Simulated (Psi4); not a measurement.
# BHandH/2ZaPa-NR run of BeF2 (SMILES [F][Be][F])

Aim: the adiabatic ionisation energy of BeF2 at BHandH/2ZaPa-NR, from 2 runs. 

Program for the calculation: Psi4 1.11.

## 1. The structure to begin with

BeF2 has 3 atoms, charge 0, and is taken as a singlet. SMILES: `[F][Be][F]`. The shape comes from GFN2-xTB, which is rough for such elements, and wasn't checked as a minimum. The run starts from this shape.

Bond lengths: Be1–F2 1.369 Å, Be1–F3 1.369 Å. Angles: F2–Be1–F3 179.6°.

## 2. A structure relaxation at BHandH/2ZaPa-NR

bef2.inp reads:

```
memory 1600 MB

molecule {
  0 1
  Be    -0.002860    -0.001640    -0.000220
  F     -0.015000    -0.019520     1.368760
  F      0.017860     0.021150    -1.368540
  units angstrom
}

set basis 2ZaPa-NR
set reference rks
set scf_type pk
set geom_maxiter 60
set g_convergence gau_loose

energy_value = optimize("bhandh")
```

The run is started by

```
psi4 -n 1 bef2.inp bef2.out
```

bef2.out:

```text
Psi4 1.11 release

gradient() will perform analytic gradient computation.

   => Loading Basis Set <=

    Name: 2ZAPA-NR
    Role: ORBITAL
    Keyword: BASIS

         ---------------------------------------------------------
                                   SCF
                              RKS Reference
                        1 Threads,   1525 MiB Core
         ---------------------------------------------------------

  ==> Geometry <==

    Molecular point group: cs
    Full point group: Cs

    Geometry (in Angstrom), charge = 0, multiplicity = 1:

       Center              X                  Y                   Z               Mass
    ------------   -----------------  -----------------  -----------------  -----------------
         BE           0.003995193946    -0.000266741466     0.000000000000     9.012183065000
         F            0.023416971491     1.368746081322     0.000000000000    18.998403162730
         F           -0.025312152834    -1.368619548429     0.000000000000    18.998403162730

  Running in cs symmetry.

  Rotational constants: A =  94528.51085  B =      0.23676  C =      0.23676 [cm^-1]
  Rotational constants: A = 2833893461.98885  B =   7097.85087  C =   7097.83309 [MHz]
  Nuclear repulsion =   43.489081223985380

  Charge       = 0
  Multiplicity = 1
  Electrons    = 22
  Nalpha       = 11
  Nbeta        = 11

  ==> Algorithm <==

  SCF Algorithm Type is PK.
  DIIS enabled.
  MOM disabled.
  Fractional occupation disabled.
  Guess Type is SAD.
  Energy threshold   = 1.00e-08
  Density threshold  = 1.00e-08
  Integral threshold = 1.00e-12

  ==> Primary Basis <==

  Basis Set: 2ZAPA-NR
    Blend: 2ZAPA-NR
    Number of shells: 24
    Number of basis functions: 54
    Number of Cartesian functions: 57
    Spherical Harmonics?: true
    Max angular momentum: 2

  ==> DFT Potential <==

   => LibXC <=

    Version 7.1.2

   => Composite Functional: BHANDH <=

    BHandH Hyb-GGA Exchange-Correlation Functional

    Defined through Gaussian implementation.

    Deriv               =              1
    GGA                 =           TRUE
    Meta                =          FALSE

    Exchange Hybrid     =           TRUE
    MP2 Hybrid          =          FALSE

   => Exchange Functionals <=

    0.5000   Slater exchange

   => Exact (HF) Exchange <=

    0.5000               HF

   => Correlation Functionals <=

    1.0000   Lee, Yang & Parr

   => LibXC Density Thresholds  <==

    XC_HYB_GGA_XC_BHANDH:  1.00E-15

   => Molecular Quadrature <=

    Radial Scheme          =       TREUTLER
    Pruning Scheme         =           NONE
    Nuclear Scheme         =       TREUTLER

    Blocking Scheme        =         OCTREE
    BS radius alpha        =              1
    Pruning alpha          =              1
    Radial Points          =             75
    Spherical Points       =            302
    Total Points           =          66617
    Total Blocks           =            579
    Max Points             =            255
    Max Functions          =             54
    Weights Tolerance      =       1.00E-15

  ==> Integral Setup <==

  Using in-core PK algorithm.
   Calculation information:
      Number of atoms:                   3
      Number of AO shells:              24
      Number of primitives:             67
      Number of atomic orbitals:        57
      Number of basis functions:        54

      Integral cutoff                 1.00e-12
      Number of threads:                 1

  Performing in-core PK
  Using 2206710 doubles for integral storage.
  We computed 44248 shell quartets total.
  Whereas there are 45150 unique shell quartets.

  ==> DiskJK: Disk-Based J/K Matrices <==

    J tasked:                  Yes
    K tasked:                  Yes
    wK tasked:                  No
    Memory [MiB]:             1047
    Schwarz Cutoff:          1E-12

  Cached 100.0% of DFT collocation blocks in 0.095 [GiB].

  Minimum eigenvalue in the overlap matrix is 2.3082714564E-03.
  Reciprocal condition number of the overlap matrix is 4.3612383033E-04.
    Using symmetric orthogonalization.

  ==> Pre-Iterations <==

  SCF Guess: Superposition of Atomic Densities via on-the-fly atomic UHF (no occupation information).

   -------------------------
    Irrep   Nso     Nmo
   -------------------------
     A'        39      39
     A"        15      15
   -------------------------
    Total      54      54
   -------------------------

  ==> Iterations <==

                        Total Energy        Delta E     RMS |[F,P]|

   @RKS iter SAD:  -212.51051061644671   -2.12511e+02   0.00000e+00
   @RKS iter   1:  -213.34004235069690   -8.29532e-01   1.53976e-02 DIIS/ADIIS
   @RKS iter   2:  -213.25891588339579    8.11265e-02   2.01110e-02 DIIS/ADIIS
   @RKS iter   3:  -213.47854160529945   -2.19626e-01   4.44745e-04 DIIS/ADIIS
   @RKS iter   4:  -213.47862463511254   -8.30298e-05   8.37136e-05 DIIS
   @RKS iter   5:  -213.47862797668924   -3.34158e-06   1.31534e-05 DIIS
   @RKS iter   6:  -213.47862806305849   -8.63693e-08   1.67243e-06 DIIS
   @RKS iter   7:  -213.47862806437067   -1.31217e-09   7.24433e-07 DIIS
   @RKS iter   8:  -213.47862806467896   -3.08290e-10   3.13407e-08 DIIS
   @RKS iter   9:  -213.47862806468046   -1.50635e-12   3.16130e-09 DIIS
  Energy and wave function converged.

  ==> Post-Iterations <==

   Electrons on quadrature grid:
      Ntotal   =   22.0000123347 ; deviation = 1.233e-05

    Orbital Energies [Eh]
    ---------------------

    Doubly Occupied:

[... 14 lines left out ...]
    Final Occupation by Irrep:
[... 5 lines left out ...]
  @RKS Final Energy:  -213.47862806468046
[... 3 lines left out ...]
    Nuclear Repulsion Energy =             43.4890812239853801
    One-Electron Energy =                -385.3351135246250578
    Two-Electron Energy =                 139.6101277845129971
    DFT Exchange-Correlation Energy =     -11.2427235485538120
    Empirical Dispersion Energy =           0.0000000000000000
    VV10 Nonlocal Energy =                  0.0000000000000000
    Total Energy =                       -213.4786280646804641
[... 14 lines left out ...]
 Dipole X            :          0.0129245           -0.0020331            0.0108914
 Dipole Y            :         -0.0011062            0.0001357           -0.0009705
 Dipole Z            :          0.0000000            0.0000000            0.0000000
[... 94 lines left out ...]
    Weights Tolerance      =       1.00E-15
[... 41 lines left out ...]
	                                 ==> Convergence Check <==
[... 1 line left out ...]
	Measures of convergence in internal coordinates in au.
[... 4 lines left out ...]
	   Step    Total Energy     Delta E     Max Force     RMS Force      Max Disp      RMS Disp   ~
[... 1 line left out ...]
	  Convergence Criteria              o    2.50e-03 *    1.70e-03 *    1.00e-02 *    6.70e-03 *~
[... 131 lines left out ...]
    Weights Tolerance      =       1.00E-15
[... 56 lines left out ...]
                        Total Energy        Delta E     RMS |[F,P]|
[... 1 line left out ...]
   @RKS iter   0:  -213.47343659497750   -2.13473e+02   5.26533e-04
   @RKS iter   1:  -213.47871423965071   -5.27764e-03   4.99667e-05 DIIS
   @RKS iter   2:  -213.47871558583211   -1.34618e-06   2.45218e-05 DIIS
   @RKS iter   3:  -213.47871581847625   -2.32644e-07   1.07883e-05 DIIS
   @RKS iter   4:  -213.47871588318168   -6.47054e-08   1.51501e-06 DIIS
   @RKS iter   5:  -213.47871588561460   -2.43293e-09   1.59052e-07 DIIS
   @RKS iter   6:  -213.47871588564001   -2.54090e-11   8.76735e-09 DIIS
  Energy and wave function converged.
[... 25 lines left out ...]
    Final Occupation by Irrep:
             Ap   App
    DOCC [     9,    2 ]
    NA   [     9,    2 ]
    NB   [     9,    2 ]

  @RKS Final Energy:  -213.47871588564001

   => Energetics <=

    Nuclear Repulsion Energy =             43.2900274982398940
    One-Electron Energy =                -384.9503323825278471
    Two-Electron Energy =                 139.4215984264358212
    DFT Exchange-Correlation Energy =     -11.2400094277878910
    Empirical Dispersion Energy =           0.0000000000000000
    VV10 Nonlocal Energy =                  0.0000000000000000
    Total Energy =                       -213.4787158856400140

Computation Completed

Properties will be evaluated at   0.000000,   0.000000,   0.000000 [a0]

Properties computed using the SCF density matrix

 Multipole Moments:

 ------------------------------------------------------------------------------------
     Multipole            Electronic (a.u.)      Nuclear  (a.u.)        Total (a.u.)
 ------------------------------------------------------------------------------------

 L = 1.  Multiply by 2.5417464519 to convert [e a0] to [Debye]
 Dipole X            :          0.0103889           -0.0016319            0.0087570
 Dipole Y            :         -0.0004097            0.0000545           -0.0003552
 Dipole Z            :          0.0000000            0.0000000            0.0000000
 Magnitude           :                                                    0.0087642

 ------------------------------------------------------------------------------------

	total time  =          1 seconds =       0.02 minutes

         ------------------------------------------------------------
                                   SCF GRAD
         ------------------------------------------------------------

  ==> Geometry <==

    Molecular point group: cs
    Full point group: Cs

    Geometry (in Angstrom), charge = 0, multiplicity = 1:

       Center              X                  Y                   Z               Mass
    ------------   -----------------  -----------------  -----------------  -----------------
         BE           0.003206826158    -0.000107187678     0.000000000000     9.012183065000
         F            0.023716186389     1.375003691280     0.000000000000    18.998403162730
         F           -0.025237393416    -1.374952845166     0.000000000000    18.998403162730

  Nuclear repulsion =   43.290027498239894

  ==> Basis Set <==

  Basis Set: 2ZAPA-NR
    Blend: 2ZAPA-NR
    Number of shells: 24
    Number of basis functions: 54
    Number of Cartesian functions: 57
    Spherical Harmonics?: true
    Max angular momentum: 2

  ==> DirectJKGrad: Integral-Direct SCF Gradients <==

    Gradient:                    1
    J tasked:                  Yes
    K tasked:                  Yes
    wK tasked:                  No
    Integrals threads:           1
    Schwarz Cutoff:          1E-12

  ==> DFT Potential <==

   => LibXC <=

    Version 7.1.2

   => Composite Functional: BHANDH <=

    BHandH Hyb-GGA Exchange-Correlation Functional

    Defined through Gaussian implementation.

    Deriv               =              1
    GGA                 =           TRUE
    Meta                =          FALSE

    Exchange Hybrid     =           TRUE
    MP2 Hybrid          =          FALSE

   => Exchange Functionals <=

    0.5000   Slater exchange

   => Exact (HF) Exchange <=

    0.5000               HF

   => Correlation Functionals <=

    1.0000   Lee, Yang & Parr

   => LibXC Density Thresholds  <==

    XC_HYB_GGA_XC_BHANDH:  1.00E-15

   => Molecular Quadrature <=

    Radial Scheme          =       TREUTLER
    Pruning Scheme         =           NONE
    Nuclear Scheme         =       TREUTLER

    Blocking Scheme        =         OCTREE
    BS radius alpha        =              1
    Pruning alpha          =              1
    Radial Points          =             75
    Spherical Points       =            302
    Total Points           =          66621
    Total Blocks           =            579
    Max Points             =            255
    Max Functions          =             54
    Weights Tolerance      =       1.00E-15

  -Total Gradient:
     Atom            X                  Y                   Z
    ------   -----------------  -----------------  -----------------
       1        0.000215079485    -0.000092638461     0.000000000000
       2       -0.000129214548    -0.001309211835     0.000000000000
       3       -0.000080714876     0.001401703941     0.000000000000

	total time  =          1 seconds =       0.02 minutes

    			-----------------------------------------

    			 OPTKING 3.0: for geometry optimizations

    			        with contributions from

    			-----------------------------------------

	                            ===> Fragment 1 <==

	 Z (Atomic Numbers)          Masses                          Geom
	       4.000000             9.012183          0.00606002 -0.00020256  0.00000000
	       9.000000            18.998403          0.04481710  2.59838040  0.00000000
	       9.000000            18.998403         -0.04769176 -2.59828431  0.00000000

	 - Coordinate -           - BOHR/RAD -       - ANG/DEG -
	 R(1,2)           =         2.598872           1.375264
	 R(1,3)           =         2.598638           1.375140
	 L(2,1,3)         =         3.135820         179.669261
	 l(2,1,3)         =         3.141593         180.000000

	        --- Internal Coordinate Step in ANG or DEG, aJ/ANG or AJ/DEG ---
	-------------------------------------------------------------------------------
	           Coordinate      Previous         Force          Change          New
	           ----------      --------        ------          ------        ------
	               R(1,2)       1.37526        0.01080        0.00176       1.37703
	               R(1,3)       1.37514        0.01153        0.00188       1.37702
	             L(2,1,3)     179.66926        0.00002        0.08572     179.75499
	             l(2,1,3)     180.00000        0.00000        0.00000     180.00000
	-------------------------------------------------------------------------------

	                                 ==> Convergence Check <==

	Measures of convergence in internal coordinates in au.

	Criteria marked as inactive (o), active & met (*), and active & unmet ( ).

	----------------------------------------------------------------------------------------------
	   Step    Total Energy     Delta E     Max Force     RMS Force      Max Disp      RMS Disp
	----------------------------------------------------------------------------------------------
	  Convergence Criteria              o    2.50e-03 *    1.70e-03 *    1.00e-02 *    6.70e-03 *
	----------------------------------------------------------------------------------------------
	     2    -213.47871589   -8.78e-05 o    1.40e-03 *    9.70e-04 *    3.55e-03 *    2.54e-03 *  ~
	----------------------------------------------------------------------------------------------

Next Geometry in Ang
	Fragment 1 (Ang)

	   Be   0.0025243667  -0.0000564469   0.0000000000
	    F   0.0240898800   1.3767997083   0.0000000000
	    F  -0.0249286276  -1.3767996030   0.0000000000

    Final optimized geometry and variables:
    Molecular point group: cs
    Full point group: Cs

    Geometry (in Angstrom), charge = 0, multiplicity = 1:

    BE           0.003206826158    -0.000107187678     0.000000000000
    F            0.023716186389     1.375003691280     0.000000000000
    F           -0.025237393416    -1.374952845166     0.000000000000

    Psi4 run time: 0:00:06.25
```

The script printed:

```text
Optimizer: Optimization complete!
```

It took 7.8 s on 1 thread of Intel Xeon Platinum 8488C (Sapphire Rapids), shared host; peak memory 0.35 GiB.

After the run. Bond lengths: Be1–F2 1.375 Å, Be1–F3 1.375 Å. Angles: F2–Be1–F3 179.7°.

(Part 1 of 2 ends here.)
